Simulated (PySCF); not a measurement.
# F₂H₄SSi₂: core binding energies at several levels of theory, part 2 of 3

PySCF 2.14.0. Atoms count from 0. The steps go on from the part before.

## Step 5: X-ray photoelectron lines: PBE, X2C

What the job is given:

```
{"job": {"kind": "xps", "xc": "PBE"}, "charge": 0, "multiplicity": 1}
F     -1.849585     0.373730     1.557446
Si    -1.603571    -0.146130     0.041176
S      0.077538    -1.462537    -0.031754
Si     1.621719     0.012297    -0.052020
F      1.842895     0.583175    -1.553558
H     -2.785092    -0.936276    -0.381659
H     -1.363291     1.056047    -0.797310
H      2.869496    -0.663563     0.377441
H      1.247858     1.165807     0.806126
```

Level: delta-SCF UKS PBE, pcX-2 on the ionised atom, pcseg-1 elsewhere, spin-free X2C.

Standard output:

```text
ground state, core basis on atom 0 (F), 133 functions
  cycle   1  E = -1180.89758207  |g| = 7.73e-01
  cycle   2  E = -1180.48505030  |g| = 1.78e+00
  cycle   3  E = -1180.99750807  |g| = 1.30e-01
  cycle   4  E = -1181.00091358  |g| = 7.42e-02
  cycle   5  E = -1181.00256606  |g| = 1.32e-02
  cycle   6  E = -1181.00260425  |g| = 5.73e-03
  cycle   7  E = -1181.00260684  |g| = 1.61e-03
  cycle   8  E = -1181.00260849  |g| = 1.81e-04
  E(ground) = -1181.00237567 Eh
hole in F 1s of atom 0
  cycle   1  E = -1154.68058579  |g| = 2.62e+00
  cycle   2  E = -1154.14808908  |g| = 2.44e+00
  cycle   3  E = -1155.40414747  |g| = 5.52e-01
  cycle   4  E = -1155.32584673  |g| = 5.98e-01
  cycle   5  E = -1155.59232149  |g| = 5.60e-02
  cycle   6  E = -1155.59351530  |g| = 5.20e-02
  cycle   7  E = -1155.59455036  |g| = 1.21e-02
  cycle   8  E = -1155.59462224  |g| = 2.22e-03
  cycle   9  E = -1155.59462881  |g| = 3.02e-04
  E(ion) = -1155.59428870 Eh   <S^2> = 0.7542   hole on atom = 1.000   binding energy = 691.389 eV
ground state, core basis on atom 1 (Si), 144 functions
  cycle   1  E = -1181.02462095  |g| = 2.80e-01
  cycle   2  E = -1181.02185231  |g| = 1.58e-01
  cycle   3  E = -1181.02076576  |g| = 1.75e-01
  cycle   4  E = -1181.02581930  |g| = 1.79e-02
  cycle   5  E = -1181.02587214  |g| = 4.41e-03
  cycle   6  E = -1181.02588093  |g| = 6.83e-04
  cycle   7  E = -1181.02588083  |g| = 3.08e-04
  E(ground) = -1181.02585207 Eh
hole in Si 1s of atom 1
  cycle   1  E = -1112.13500672  |g| = 4.42e+00
  cycle   2  E = -1110.96423084  |g| = 2.73e+00
  cycle   3  E = -1111.98516120  |g| = 1.29e+00
  cycle   4  E = -1113.04470204  |g| = 5.08e-01
  cycle   5  E = -1113.19736633  |g| = 1.75e-01
  cycle   6  E = -1113.21350751  |g| = 8.01e-02
  cycle   7  E = -1113.21656580  |g| = 3.15e-02
  cycle   8  E = -1113.21690916  |g| = 1.01e-02
  cycle   9  E = -1113.21695664  |g| = 1.22e-03
  cycle  10  E = -1113.21695765  |g| = 4.91e-04
  E(ion) = -1113.21694229 Eh   <S^2> = 0.7515   hole on atom = 1.000   binding energy = 1845.174 eV
hole in Si 2p of atom 1
  cycle   1  E = -1176.72845573  |g| = 1.24e+00
  cycle   2  E = -1175.86055809  |g| = 1.63e+00
  cycle   3  E = -1176.84848784  |g| = 5.25e-01
  cycle   4  E = -1177.03517709  |g| = 1.75e-01
  cycle   5  E = -1177.05227072  |g| = 9.57e-02
  cycle   6  E = -1177.05649688  |g| = 3.77e-02
  cycle   7  E = -1177.05703714  |g| = 8.21e-03
  cycle   8  E = -1177.05707076  |g| = 3.08e-03
  cycle   9  E = -1177.05707503  |g| = 1.44e-03
  cycle  10  E = -1177.05707600  |g| = 1.77e-04
  E(ion) = -1177.05705791 Eh   <S^2> = 0.7517   hole on atom = 1.002   binding energy = 107.996 eV
  2p3/2 = 107.845 eV   2p1/2 = 108.474 eV
ground state, core basis on atom 2 (S), 144 functions
  cycle   1  E = -1181.08612000  |g| = 3.53e-01
  cycle   2  E = -1181.08595448  |g| = 5.83e-02
  cycle   3  E = -1181.08516042  |g| = 8.48e-02
  cycle   4  E = -1181.08652774  |g| = 1.66e-02
  cycle   5  E = -1181.08657289  |g| = 4.11e-03
  cycle   6  E = -1181.08657671  |g| = 7.16e-04
  cycle   7  E = -1181.08657507  |g| = 1.66e-04
  E(ground) = -1181.08679235 Eh
hole in S 1s of atom 2
  cycle   1  E = -1088.98008375  |g| = 5.17e+00
  cycle   2  E = -1088.90011199  |g| = 2.50e+00
  cycle   3  E = -1089.14225780  |g| = 1.39e+00
  cycle   4  E = -1090.09304322  |g| = 4.97e-01
  cycle   5  E = -1090.16526906  |g| = 3.20e-01
  cycle   6  E = -1090.20181982  |g| = 5.39e-02
  cycle   7  E = -1090.20290363  |g| = 2.52e-02
  cycle   8  E = -1090.20324049  |g| = 7.86e-04
  cycle   9  E = -1090.20323965  |g| = 3.54e-04
  E(ion) = -1090.20364187 Eh   <S^2> = 0.7512   hole on atom = 1.000   binding energy = 2473.056 eV
hole in S 2p of atom 2
  cycle   1  E = -1174.43862262  |g| = 1.53e+00
  cycle   2  E = -1174.09308299  |g| = 1.49e+00
  cycle   3  E = -1174.79038424  |g| = 4.28e-01
  cycle   4  E = -1174.85956587  |g| = 2.51e-01
  cycle   5  E = -1174.87642282  |g| = 8.69e-02
  cycle   6  E = -1174.88053345  |g| = 8.32e-03
  cycle   7  E = -1174.88057020  |g| = 2.10e-03
  cycle   8  E = -1174.88057140  |g| = 2.15e-04
  E(ion) = -1174.88106252 Eh   <S^2> = 0.7514   hole on atom = 1.001   binding energy = 168.867 eV
  2p3/2 = 168.535 eV   2p1/2 = 169.766 eV
```

Run time: 13 s. Hardware: 1 thread of Arm Neoverse V1, shared host; peak memory 0.54 GiB.

Binding energies by hole, beside the orbital energy of the ground state; the difference holds orbital relaxation and, for a density functional, its self-interaction error:

```tsv
hole	stands for	environment	ΔSCF (eV; 2p as the shell's mean)	−ε (eV)	⟨S²⟩
F1s on F0	F0, F4	fluorine bonded to Si	691.39	660.6	0.754
Si1s on Si1	Si1, Si3	silicon bonded to F, S, 2 H	1845.17	1785.3	0.751
Si2p on Si1	Si1, Si3	silicon bonded to F, S, 2 H	108.05	95.7	0.752
S1s on S2	S2	sulfur bonded to 2 Si	2473.06	2403.3	0.751
S2p on S2	S2	sulfur bonded to 2 Si	168.95	155.2	0.751
```

Each hole run stands for the others of its class of like atoms.

With the spin-orbit splitting: Si1 2p3/2 107.84, 2p1/2 108.47 eV; S2 2p3/2 168.53, 2p1/2 169.77 eV. The table gives each 2p level as the mean over the whole 2p shell (two parts 2p3/2, one part 2p1/2), which differs a little from the single hole in the log.

## Step 6: Core holes by ΔSCF: HF, X2C

Same as in step 5 but for these lines:

```diff
@@ -1,2 +1,2 @@
-{"job": {"kind": "xps", "xc": "PBE"}, "charge": 0, "multiplicity": 1}
+{"job": {"kind": "xps", "xc": "HF"}, "charge": 0, "multiplicity": 1}
 F     -1.849585     0.373730     1.557446
```

With the program's defaults for keys left out, this is: delta-SCF UKS HF, pcX-2 on the ionised atom, pcseg-1 elsewhere, spin-free X2C.

Standard output:

```text
ground state, core basis on atom 0 (F), 133 functions
  cycle   1  E = -1178.84567046  |g| = 6.88e-01
  cycle   2  E = -1178.93134539  |g| = 4.22e-01
  cycle   3  E = -1178.95885432  |g| = 5.34e-02
  cycle   4  E = -1178.95993472  |g| = 1.48e-02
  cycle   5  E = -1178.96004529  |g| = 3.38e-03
  cycle   6  E = -1178.96005347  |g| = 1.06e-03
  cycle   7  E = -1178.96005447  |g| = 3.35e-04
  E(ground) = -1178.96005447 Eh
hole in F 1s of atom 0
  cycle   1  E = -1152.64070758  |g| = 2.56e+00
  cycle   2  E = -1153.31593031  |g| = 1.16e+00
  cycle   3  E = -1153.53275780  |g| = 7.65e-02
  cycle   4  E = -1153.53422000  |g| = 1.64e-02
  cycle   5  E = -1153.53440280  |g| = 6.25e-03
  cycle   6  E = -1153.53443298  |g| = 1.59e-03
  cycle   7  E = -1153.53443526  |g| = 4.90e-04
  E(ion) = -1153.53443526 Eh   <S^2> = 0.7608   hole on atom = 1.000   binding energy = 691.866 eV
ground state, core basis on atom 1 (Si), 144 functions
  cycle   1  E = -1178.98105109  |g| = 9.52e-02
  cycle   2  E = -1178.98165227  |g| = 4.13e-02
  cycle   3  E = -1178.98189268  |g| = 1.01e-02
  cycle   4  E = -1178.98191030  |g| = 9.13e-04
  cycle   5  E = -1178.98191077  |g| = 3.30e-04
  E(ground) = -1178.98191077 Eh
hole in Si 1s of atom 1
  cycle   1  E = -1109.95853441  |g| = 4.32e+00
  cycle   2  E = -1110.87210071  |g| = 1.03e+00
  cycle   3  E = -1110.99137750  |g| = 1.47e-01
  cycle   4  E = -1110.99935720  |g| = 5.28e-02
  cycle   5  E = -1111.00053915  |g| = 1.00e-02
  cycle   6  E = -1111.00063233  |g| = 4.52e-03
  cycle   7  E = -1111.00066840  |g| = 1.85e-03
  cycle   8  E = -1111.00067785  |g| = 7.64e-04
  cycle   9  E = -1111.00067953  |g| = 3.96e-04
  E(ion) = -1111.00067953 Eh   <S^2> = 0.7546   hole on atom = 1.000   binding energy = 1849.864 eV
hole in Si 2p of atom 1
  cycle   1  E = -1174.67747918  |g| = 1.21e+00
  cycle   2  E = -1174.94388203  |g| = 4.37e-01
  cycle   3  E = -1174.98941056  |g| = 6.59e-02
  cycle   4  E = -1174.99139339  |g| = 2.47e-02
  cycle   5  E = -1174.99177439  |g| = 8.52e-03
  cycle   6  E = -1174.99186631  |g| = 4.44e-03
  cycle   7  E = -1174.99190974  |g| = 1.74e-03
  cycle   8  E = -1174.99191753  |g| = 6.68e-04
  cycle   9  E = -1174.99191864  |g| = 2.74e-04
  E(ion) = -1174.99191864 Eh   <S^2> = 0.7601   hole on atom = 1.002   binding energy = 108.573 eV
  2p3/2 = 108.392 eV   2p1/2 = 108.988 eV
ground state, core basis on atom 2 (S), 144 functions
  cycle   1  E = -1179.04010346  |g| = 9.84e-02
  cycle   2  E = -1179.04033663  |g| = 8.60e-03
  cycle   3  E = -1179.04034989  |g| = 3.27e-03
  cycle   4  E = -1179.04035227  |g| = 1.17e-03
  cycle   5  E = -1179.04035279  |g| = 3.84e-04
  E(ground) = -1179.04035279 Eh
hole in S 1s of atom 2
  cycle   1  E = -1086.78787019  |g| = 5.05e+00
  cycle   2  E = -1087.83102619  |g| = 1.14e+00
  cycle   3  E = -1087.96905332  |g| = 1.24e-01
  cycle   4  E = -1087.97285227  |g| = 2.39e-02
  cycle   5  E = -1087.97304444  |g| = 6.95e-03
  cycle   6  E = -1087.97306748  |g| = 2.35e-03
  cycle   7  E = -1087.97307389  |g| = 9.73e-04
  cycle   8  E = -1087.97307583  |g| = 3.61e-04
  E(ion) = -1087.97307583 Eh   <S^2> = 0.7535   hole on atom = 1.000   binding energy = 2478.067 eV
hole in S 2p of atom 2
  cycle   1  E = -1172.39237036  |g| = 1.49e+00
  cycle   2  E = -1172.76208959  |g| = 5.48e-01
  cycle   3  E = -1172.81952684  |g| = 3.11e-02
  cycle   4  E = -1172.81996516  |g| = 1.48e-02
  cycle   5  E = -1172.82006361  |g| = 5.39e-03
  cycle   6  E = -1172.82008991  |g| = 1.92e-03
  cycle   7  E = -1172.82009527  |g| = 5.94e-04
  cycle   8  E = -1172.82009588  |g| = 2.30e-04
  E(ion) = -1172.82009588 Eh   <S^2> = 0.7580   hole on atom = 1.001   binding energy = 169.262 eV
  2p3/2 = 168.880 eV   2p1/2 = 170.065 eV
```

It took 18 s on 1 thread of Arm Neoverse V1, shared host; peak memory 0.54 GiB.

Binding energies by hole, beside the orbital energy of the ground state; the difference holds orbital relaxation and, for a density functional, its self-interaction error:

```tsv
hole	stands for	environment	ΔSCF (eV; 2p as the shell's mean)	−ε (eV)	⟨S²⟩
F1s on F0	F0, F4	fluorine bonded to Si	691.87	716.2	0.761
Si1s on Si1	Si1, Si3	silicon bonded to F, S, 2 H	1849.86	1878.2	0.755
Si2p on Si1	Si1, Si3	silicon bonded to F, S, 2 H	108.59	117.1	0.760
S1s on S2	S2	sulfur bonded to 2 Si	2478.07	2510.3	0.754
S2p on S2	S2	sulfur bonded to 2 Si	169.28	180.9	0.758
```

Each hole run stands for the others of its class of like atoms.

With the spin-orbit splitting: Si1 2p3/2 108.39, 2p1/2 108.99 eV; S2 2p3/2 168.88, 2p1/2 170.06 eV. The table gives each 2p level as the mean over the whole 2p shell (two parts 2p3/2, one part 2p1/2), which differs a little from the single hole in the log.

## Step 7: X-ray photoelectron lines: SCAN, X2C

Same as in step 6 but for these lines:

```diff
@@ -1,2 +1,2 @@
-{"job": {"kind": "xps", "xc": "HF"}, "charge": 0, "multiplicity": 1}
+{"job": {"kind": "xps", "basis": "pcX-1"}, "charge": 0, "multiplicity": 1}
 F     -1.849585     0.373730     1.557446
```

With the program's defaults for keys left out, this is: delta-SCF UKS SCAN, pcX-1 on the ionised atom, pcseg-1 elsewhere, spin-free X2C.

Standard output:

```text
ground state, core basis on atom 0 (F), 112 functions
  cycle   1  E = -1181.46255254  |g| = 7.94e-01
  cycle   2  E = -1181.19147005  |g| = 1.54e+00
  cycle   3  E = -1181.56342849  |g| = 1.01e-01
  cycle   4  E = -1181.56526681  |g| = 5.81e-02
  cycle   5  E = -1181.56626808  |g| = 9.61e-03
  cycle   6  E = -1181.56629421  |g| = 2.57e-03
  cycle   7  E = -1181.56629303  |g| = 7.77e-04
  cycle   8  E = -1181.56629624  |g| = 3.82e-04
  E(ground) = -1181.63657590 Eh
hole in F 1s of atom 0
  cycle   1  E = -1155.21945052  |g| = 2.57e+00
  cycle   2  E = -1155.00402442  |g| = 2.14e+00
  cycle   3  E = -1155.97487963  |g| = 4.57e-01
  cycle   4  E = -1155.97057152  |g| = 4.18e-01
  cycle   5  E = -1156.09760410  |g| = 4.58e-02
  cycle   6  E = -1156.09866208  |g| = 3.04e-02
  cycle   7  E = -1156.09898965  |g| = 7.51e-03
  cycle   8  E = -1156.09901299  |g| = 1.90e-03
  cycle   9  E = -1156.09901274  |g| = 3.72e-04
  E(ion) = -1156.17518768 Eh   <S^2> = 0.7563   hole on atom = 1.000   binding energy = 692.840 eV
ground state, core basis on atom 1 (Si), 124 functions
  cycle   1  E = -1181.66583927  |g| = 1.84e-01
  cycle   2  E = -1181.66588280  |g| = 4.24e-02
  cycle   3  E = -1181.66578644  |g| = 3.99e-02
  cycle   4  E = -1181.66601331  |g| = 1.18e-02
  cycle   5  E = -1181.66603491  |g| = 1.26e-03
  cycle   6  E = -1181.66603333  |g| = 2.33e-04
  E(ground) = -1181.69152769 Eh
hole in Si 1s of atom 1
  cycle   1  E = -1112.66367042  |g| = 4.35e+00
  cycle   2  E = -1112.21535109  |g| = 2.32e+00
  cycle   3  E = -1112.90513653  |g| = 1.06e+00
  cycle   4  E = -1113.62619047  |g| = 3.59e-01
  cycle   5  E = -1113.70382156  |g| = 1.25e-01
  cycle   6  E = -1113.71197568  |g| = 6.15e-02
  cycle   7  E = -1113.71353526  |g| = 2.01e-02
  cycle   8  E = -1113.71366152  |g| = 6.47e-03
  cycle   9  E = -1113.71368306  |g| = 2.09e-03
  cycle  10  E = -1113.71368387  |g| = 1.14e-03
  cycle  11  E = -1113.71368343  |g| = 2.13e-04
  E(ion) = -1113.74946703 Eh   <S^2> = 0.7524   hole on atom = 1.000   binding energy = 1848.798 eV
hole in Si 2p of atom 1
  cycle   1  E = -1177.32320213  |g| = 1.23e+00
  cycle   2  E = -1176.85305552  |g| = 1.31e+00
  cycle   3  E = -1177.48025038  |g| = 4.64e-01
  cycle   4  E = -1177.62920692  |g| = 1.25e-01
  cycle   5  E = -1177.63723130  |g| = 7.00e-02
  cycle   6  E = -1177.63948199  |g| = 2.60e-02
  cycle   7  E = -1177.63972131  |g| = 6.12e-03
  cycle   8  E = -1177.63973707  |g| = 2.44e-03
  cycle   9  E = -1177.63974005  |g| = 1.02e-03
  cycle  10  E = -1177.63974119  |g| = 2.52e-04
  E(ion) = -1177.67803588 Eh   <S^2> = 0.7514   hole on atom = 1.003   binding energy = 109.213 eV
  2p3/2 = 108.956 eV   2p1/2 = 109.580 eV
ground state, core basis on atom 2 (S), 124 functions
  cycle   1  E = -1181.71274949  |g| = 2.63e-01
  cycle   2  E = -1181.71208437  |g| = 7.81e-02
  cycle   3  E = -1181.71127843  |g| = 1.02e-01
  cycle   4  E = -1181.71373988  |g| = 9.16e-03
  cycle   5  E = -1181.71375498  |g| = 5.40e-03
  cycle   6  E = -1181.71375902  |g| = 4.24e-04
  E(ground) = -1181.76610150 Eh
hole in S 1s of atom 2
  cycle   1  E = -1089.45926282  |g| = 5.08e+00
  cycle   2  E = -1089.79924845  |g| = 2.14e+00
  cycle   3  E = -1090.18110793  |g| = 9.99e-01
  cycle   4  E = -1090.62288581  |g| = 3.91e-01
  cycle   5  E = -1090.67036455  |g| = 1.98e-01
  cycle   6  E = -1090.68424542  |g| = 3.55e-02
  cycle   7  E = -1090.68462600  |g| = 1.04e-02
  cycle   8  E = -1090.68468627  |g| = 3.25e-03
  cycle   9  E = -1090.68469156  |g| = 3.11e-04
  E(ion) = -1090.72925960 Eh   <S^2> = 0.7512   hole on atom = 1.000   binding energy = 2477.239 eV
hole in S 2p of atom 2
  cycle   1  E = -1175.01466848  |g| = 1.52e+00
  cycle   2  E = -1174.94498102  |g| = 1.25e+00
  cycle   3  E = -1175.40947270  |g| = 3.39e-01
  cycle   4  E = -1175.45216050  |g| = 1.79e-01
  cycle   5  E = -1175.46082151  |g| = 5.77e-02
  cycle   6  E = -1175.46234840  |g| = 1.03e-02
  cycle   7  E = -1175.46240154  |g| = 4.06e-03
  cycle   8  E = -1175.46241286  |g| = 6.89e-04
  cycle   9  E = -1175.46241074  |g| = 2.62e-04
  E(ion) = -1175.52363095 Eh   <S^2> = 0.7535   hole on atom = 1.001   binding energy = 169.866 eV
  2p3/2 = 169.571 eV   2p1/2 = 170.799 eV
```

It took 16 s on 1 thread of Arm Neoverse V1, shared host; peak memory 0.54 GiB.

Binding energies by hole, beside the orbital energy of the ground state; the difference holds orbital relaxation and, for a density functional, its self-interaction error:

```tsv
hole	stands for	environment	ΔSCF (eV; 2p as the shell's mean)	−ε (eV)	⟨S²⟩
F1s on F0	F0, F4	fluorine bonded to Si	692.84	666.4	0.756
Si1s on Si1	Si1, Si3	silicon bonded to F, S, 2 H	1848.80	1795.5	0.752
Si2p on Si1	Si1, Si3	silicon bonded to F, S, 2 H	109.16	98.2	0.751
S1s on S2	S2	sulfur bonded to 2 Si	2477.24	2415.4	0.751
S2p on S2	S2	sulfur bonded to 2 Si	169.98	158.6	0.753
```

Each hole run stands for the others of its class of like atoms.

With the spin-orbit splitting: Si1 2p3/2 108.96, 2p1/2 109.58 eV; S2 2p3/2 169.57, 2p1/2 170.80 eV. The table gives each 2p level as the mean over the whole 2p shell (two parts 2p3/2, one part 2p1/2), which differs a little from the single hole in the log.

[end of part 2 of 3]
